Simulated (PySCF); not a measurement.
# CH5BF2SSi: geometry, spin-spin couplings

Aim: predict the spin-spin couplings of CH5BF2SSi (`FB(F)CS[SiH3]`).

Programs: PySCF 2.14.0, with density-fitted response routines of our own. Each step states its level of theory. These are calculated values for one molecule in the gas phase, unless marked as measured. Atoms are numbered from 0 throughout.

## 1. Starting geometry

11 atoms, charge 0, multiplicity 1; geometry from: GFN2-xTB. The atoms were then displaced at random by about 0.01 Å, so the start is not that level's minimum.

Bonds of the start (Å): F0–B1 1.32, B1–F2 1.33, B1–C3 1.57, C3–S4 1.83, S4–Si5 2.16, C3–H6 1.09, C3–H7 1.10, Si5–H8 1.48, Si5–H9 1.44, Si5–H10 1.45.

## 2. Geometry optimisation at PBE0-D3(BJ)/def2-SVP

What the job is given:

```
{"job": {"xc": "PBE0", "basis": "def2-SVP", "d3": "d3bj", "grid": 1, "shake": 0.01, "kind": "geom"}, "charge": 0, "multiplicity": 1}
F     -0.955720     1.712250    -0.056860
B     -1.485000     0.562830    -0.417740
F     -2.221350     0.601840    -1.522000
C     -1.110250    -0.749770     0.355960
S      0.396220    -1.382280    -0.468470
Si     1.832670     0.157570     0.030200
H     -0.916380    -0.633160     1.418340
H     -1.852800    -1.545270     0.219880
H      1.600920     0.509960     1.447300
H      1.667970     1.290610    -0.847660
H      3.081830    -0.550400    -0.174610
```

Run with:

```console
> OMP_NUM_THREADS=1 python probes_run.py task.json out
```

This one command runs all jobs of the session in turn.

What it wrote:

```text
step   0  E = -952.53159468  max force = 0.016763
step   1  E = -952.53498354  max force = 0.001986
step   2  E = -952.53504452  max force = 0.002298
step   3  E = -952.53509819  max force = 0.001135
step   4  E = -952.53513769  max force = 0.000646
step   5  E = -952.53516588  max force = 0.001866
step   6  E = -952.53516074  max force = 0.001630
step   7  E = -952.53518322  max force = 0.000725
step   8  E = -952.53519433  max force = 0.000406
optimisation converged
```

It took 49 s on 1 thread of Arm Neoverse V1, shared host; peak memory 0.51 GiB.

Along the way:

| step | energy from step 0 (eV) | largest force component (eV/Å) |
| --- | --- | --- |
| 0 | 0.0000 | 0.8620 |
| 1 | -0.0922 | 0.1021 |
| 2 | -0.0939 | 0.1182 |
| 3 | -0.0953 | 0.0584 |
| 4 | -0.0964 | 0.0332 |
| 5 | -0.0972 | 0.0960 |
| 6 | -0.0970 | 0.0838 |
| 7 | -0.0976 | 0.0373 |
| 8 | -0.0980 | 0.0209 |

Close pairs (by a distance rule), those that changed most:

| bond | before (Å) | after (Å) | change (Å) |
| --- | --- | --- | --- |
| Si5–H9 | 1.443 | 1.491 | +0.048 |
| Si5–H10 | 1.450 | 1.490 | +0.040 |
| C3–S4 | 1.830 | 1.848 | +0.018 |
| Si5–H8 | 1.479 | 1.493 | +0.015 |
| C3–H6 | 1.086 | 1.099 | +0.013 |
| B1–C3 | 1.569 | 1.558 | -0.011 |
| B1–F2 | 1.328 | 1.317 | -0.011 |
| S4–Si5 | 2.164 | 2.155 | -0.009 |

The next job starts from the end point, and lists it.

| at the end point | value |
| --- | --- |
| point group (found at 0.08 Å tolerance) | C1 |
| rotational constants (GHz, main isotopes) | 3.573, 1.461, 1.167 |
| dipole moment (D) | 1.60 |

## 3. J couplings: B3LYP/6-31G*

What the job is given:

```
{"job": {"kind": "j", "xc": "B3LYP", "basis": "6-31G*"}, "charge": 0, "multiplicity": 1}
F     -0.934160     1.726523    -0.164025
B     -1.541616     0.576818    -0.414463
F     -2.460264     0.581718    -1.358562
C     -1.131639    -0.715534     0.353726
S      0.340036    -1.330572    -0.579339
Si     1.855908     0.083716     0.009840
H     -0.869485    -0.552234     1.408832
H     -1.878424    -1.517686     0.284475
H      1.724727     0.347801     1.473822
H      1.786041     1.373539    -0.734518
H      3.143295    -0.600503    -0.297471
```

Method: B3LYP/6-31G* indirect spin-spin coupling, non-relativistic, gas phase.

What it wrote:

```text
coarse grid: 10696 points
cycle   1  E = -953.4354471591  dE =  4.411e-01  |g| = 6.896e-01  |ddm| = 3.109e+00
cycle   2  E = -953.3565243755  dE =  7.892e-02  |g| = 1.006e+00  |ddm| = 1.189e+00
cycle   3  E = -953.5182698329  dE = -1.617e-01  |g| = 5.899e-02  |ddm| = 6.808e-01
cycle   4  E = -953.5189692796  dE = -6.994e-04  |g| = 2.620e-02  |ddm| = 8.224e-02
cycle   5  E = -953.5191494458  dE = -1.802e-04  |g| = 5.447e-03  |ddm| = 3.158e-02
cycle   6  E = -953.5191579525  dE = -8.507e-06  |g| = 1.326e-03  |ddm| = 8.460e-03
final grid: 96160 points
cycle   7  E = -953.4678982111  dE = -2.355e-05  |g| = 4.847e-03  |ddm| = 1.689e-02
cycle   8  E = -953.4678925861  dE =  5.625e-06  |g| = 6.667e-03  |ddm| = 1.047e-02
cycle   9  E = -953.4679044248  dE = -1.184e-05  |g| = 4.491e-04  |ddm| = 6.484e-03
cycle  10  E = -953.4679044777  dE = -5.287e-08  |g| = 1.386e-04  |ddm| = 6.164e-04
cycle  11  E = -953.4679044804  dE = -2.676e-09  |g| = 5.401e-05  |ddm| = 1.147e-04
cycle  12  E = -953.4679044810  dE = -5.987e-10  |g| = 8.086e-06  |ddm| = 6.063e-05
converged SCF energy = -953.4679044810

Indirect spin-spin couplings (Hz)
  i      j    bonds     total        FC       PSO       DSO        SD
  0 F    1 B    1    -43.499    -4.466   -39.635     1.253    -0.652
  0 F    2 F    2   -120.672    89.758  -213.987    -0.644     4.202
  0 F    3 C    2     35.034    37.629    -3.344     0.043     0.705
  0 F    4 S    3     -1.449    -0.169    -0.714    -0.007    -0.559
  0 F    5 Si   4     -7.720    -7.648    -0.226    -0.118     0.272
  0 F    6 H    3     -1.932    -1.087    -1.037     0.175     0.017
  0 F    7 H    3     14.495    15.691     0.203    -1.570     0.172
  0 F    8 H    5      1.125     0.936    -0.327     0.503     0.014
  0 F    9 H    5     15.683    14.611    -0.152     1.346    -0.122
  0 F   10 H    5      6.874     7.700     0.223    -1.036    -0.013
  1 B    2 F    1    -33.778     6.430   -40.739     1.197    -0.665
  1 B    3 C    1     98.669    98.761    -0.932     0.412     0.428
  1 B    4 S    2      0.265     1.005    -0.490     0.033    -0.284
  1 B    5 Si   3     -0.228    -0.238     0.023    -0.031     0.019
  1 B    6 H    2     -2.132    -2.283    -0.131     0.200     0.081
  1 B    7 H    2     -3.753    -3.854    -0.171     0.193     0.079
  1 B    8 H    4     -0.167    -0.143    -0.070     0.058    -0.011
  1 B    9 H    4      0.866     0.771    -0.072     0.163     0.004
  1 B   10 H    4     -0.291    -0.005     0.043    -0.326    -0.003
  2 F    3 C    2     34.117    36.504    -3.237     0.002     0.847
  2 F    4 S    3     -0.388     0.480     0.384    -0.014    -1.238
  2 F    5 Si   4      0.258     0.159    -0.047     0.128     0.017
  2 F    6 H    3     11.005    11.967     0.346    -1.449     0.141
  2 F    7 H    3     -0.951     0.176    -1.253     0.174    -0.049
  2 F    8 H    5     -0.425     0.252     0.203    -0.828    -0.053
  3 C    4 S    1     -6.731    -9.747     2.972     0.044         -
  3 C    5 Si   2      1.206     0.926     0.232    -0.004     0.052
  3 C    6 H    1    151.849   150.318     0.524     1.007         -
  3 C    7 H    1    152.415   150.902     0.532     0.981         -
  3 C    8 H    3      4.346     4.241    -0.051     0.157         -
  3 C    9 H    3     -0.549    -0.480     0.036    -0.105         -
  3 C   10 H    3      5.263     5.568     0.059    -0.365         -
  4 S    5 Si   1     15.645    13.735     3.461    -0.015    -1.536
  4 S    6 H    2      0.816     0.300     0.540    -0.024         -
  4 S    7 H    2      4.624     3.912     0.722    -0.010         -
  4 S    8 H    2      1.109     1.174    -0.015    -0.050         -
  4 S    9 H    2      1.978     2.010     0.028    -0.060         -
  4 S   10 H    2      9.061     9.077     0.019    -0.035         -
  5 Si   6 H    3     -3.508    -3.576     0.084    -0.086     0.069
  5 Si   7 H    3    -10.049   -10.189    -0.124     0.293    -0.030
  5 Si   8 H    1   -198.111  -198.398     0.994    -0.264    -0.444
  5 Si   9 H    1   -208.511  -208.758     0.999    -0.266    -0.486
  5 Si  10 H    1   -193.713  -193.952     0.925    -0.236    -0.450
  6 H    7 H    2    -14.725   -14.189     1.241    -1.777         -
  6 H    8 H    4      1.249     0.189    -0.801     1.861         -
  6 H    9 H    4     -0.215     0.267     0.114    -0.596         -
  6 H   10 H    4     -0.358     0.572     0.178    -1.108         -
  7 H    8 H    4     -0.425     0.003     0.480    -0.908         -
  7 H    9 H    4     -0.501     0.277     0.611    -1.389         -
  7 H   10 H    4      1.009     1.974     0.481    -1.445         -
  8 H    9 H    2     12.153    13.670     0.103    -1.620         -
  8 H   10 H    2      2.624     4.289     0.201    -1.866         -
  9 H   10 H    2      8.930    10.501     0.173    -1.744         -
```

It took 16 s on 1 thread of Arm Neoverse V1, shared host; peak memory 0.6 GiB.

The basis is not made for couplings: without tight functions at the nuclei these values are rough.

Beyond four bonds or across contacts, the largest of 1 Hz or more: F0–H9 15.7 Hz, F0–H10 6.9 Hz, F0–H8 1.1 Hz.

A choice of the couplings up to four bonds, sorted by the number of bonds, with means over like pairs; isotopes 11B, 13C, 19F, 1H, 33S, 29Si:

| pair | bonds | J (Hz) | Fermi contact (Hz) |
| --- | --- | --- | --- |
| Si5–H8 | 1 | -200.1 | -200.4 |
| C3–H6 | 1 | 152.1 | 150.6 |
| B1–C3 | 1 | 98.7 | 98.8 |
| F0–B1 | 1 | -38.6 | 1.0 |
| S4–Si5 | 1 | 15.6 | 13.7 |
| C3–S4 | 1 | -6.7 | -9.7 |
| F0–F2 | 2 | -120.7 | 89.8 |
| F0–C3 | 2 | 34.6 | 37.1 |
| H6–H7 | 2 | -14.7 | -14.2 |
| H8–H9 | 2 | 7.9 | 9.5 |
| S4–H8 | 2 | 4.0 | 4.1 |
| B1–H6 | 2 | -2.9 | -3.1 |
| S4–H6 | 2 | 2.7 | 2.1 |
| C3–Si5 | 2 | 1.2 | 0.9 |
| Si5–H6 | 3 | -6.8 | -6.9 |
| F0–H6 | 3 | 5.7 | 6.7 |
| C3–H8 | 3 | 3.0 | 3.1 |
| F0–Si5 | 4 | -3.7 | -3.7 |

Means hide unlike values in this fixed geometry: H8–H9 from 2.6 to 12.2 Hz; S4–H8 from 1.1 to 9.1 Hz; Si5–H6 from -10.0 to -3.5 Hz. They hold only if the pairs exchange fast.

The spin-dipole term was solved for some atoms only; pairs without it lack that part.

The response was solved for the nuclei of B, C, F, H, Si alone, so couplings that need other nuclei can be missing.

Quadrupole couplings from the field gradients of the same density:

| atom | isotope | eQq/h (MHz) | η |
| --- | --- | --- | --- |
| S4 | 33S | 35.3 | 0.90 |
| B1 | 11B | 3.088 | 0.63 |

## 4. Results

```
                                    quantity                                              value
                                 point group                                                 C1
        rotational constants (main isotopes)                               3.57, 1.46, 1.17 GHz
largest coupling of the table (B3LYP/6-31G*)  1J(Si,H) Si5–H8, -200.1 Hz (mean over like pairs)
```

**Reading.** The start of the PBE0/def2-SVP relaxation was shaken at random by about 0.01 Å, so part of the energy gained, and of the first lengths quoted, undoes that. Relaxing lowered the energy by 0.098 eV in 8 steps; the close pair that moved most is Si5–H9, from 1.443 to 1.491 Å. No frequency check was run at this level, so the end point may be a saddle. Of the pairs tabulated at B3LYP/6-31G*, Si5–H8 (mean over like pairs) couples most strongly (-200.1 Hz; Fermi contact -200.4 Hz). Couplings across rotatable bonds belong to this one conformer; where others are populated, the observed values are averages. Density functionals describe couplings to fluorine poorly, F–F couplings above all, so those rows are rough. Couplings from bases without tight functions are rough.
